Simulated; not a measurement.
**ThI3 (ReO3 type): a single-point run**

Aim: a sound single-point run of ThI3 (ReO3 type). The structure is shown as the input types it.

Computed with an electronic-structure code (DFT PBEsol, scalar-relativistic, plane waves, PAW, unless a step's input says otherwise).

## (1) The system as given

It takes space group Pm-3m (No. 221, cubic). The conventional cell has a = 6.090 Å, b = 6.090 Å, c = 6.090 Å, α = 90.00°, β = 90.00°, γ = 90.00°. Th (site symmetry m-3m) is surrounded by 6 I at 3.05 Å. Around I (site symmetry 4/mmm) lie 2 Th at 3.05 Å.

The input asks for a charge of -6 e on the cell.

As a file:

```
CELL_PARAMETERS angstrom
6.09048 0.00000 0.00000
0.00000 6.09048 0.00000
0.00000 0.00000 6.09048
ATOMIC_POSITIONS crystal
Th 0.00000 0.00000 0.00000
I 0.50000 0.00000 0.00000
I 0.00000 0.00000 0.50000
I 0.00000 0.50000 0.00000
```

## (2) The run

Input file input.yaml:

```yaml
crystal:
  lattice:
    - [6.0904783375, 0.0, 0.0]
    - [0.0, 6.0904783375, 0.0]
    - [0.0, 0.0, 6.0904783375]
  atoms:
    - { symbol: Th, position: [0.0, 0.0, 0.0] }
    - { symbol: I, position: [0.5, 0.0, 0.0] }
    - { symbol: I, position: [0.0, 0.0, 0.5] }
    - { symbol: I, position: [0.0, 0.5, 0.0] }
basis:
  ecutwfc: 420
  ecutrho_ratio: 4
kpoints:
  mp_grid: { grid: [6, 6, 6] }
hamiltonian:
  xc: pbesol
scf:
  occupations: { method: gaussian, width: 0.05 }
  max_iter: 50
output:
  forces: true
  stress: true
total_charge: -6
```

Started as:

```console
$ dft run input.yaml --threads 4 --pin off --max-ram 4096MiB --backend cpu --events-out ev --progress --plain --runs-dir out
```

Q: Will this input give a usable result? If not, why, and what should change?

This run ends as converged. That alone doesn't make the input a sound one.

In the input, total_charge is -6. The typed charge changes the electron count, so this is no longer the system that was meant.

To check: delete total_charge (the default then holds).

Cost: of two timed runs behind this (inputs of 4 atoms), the shorter took 6.4 s of wall time and the longer 10 s, on 4 threads of Arm Neoverse N1. Of these: PBEsol single point, 6.4 s. The hosts were shared, so the times are rough. The program was a development build.
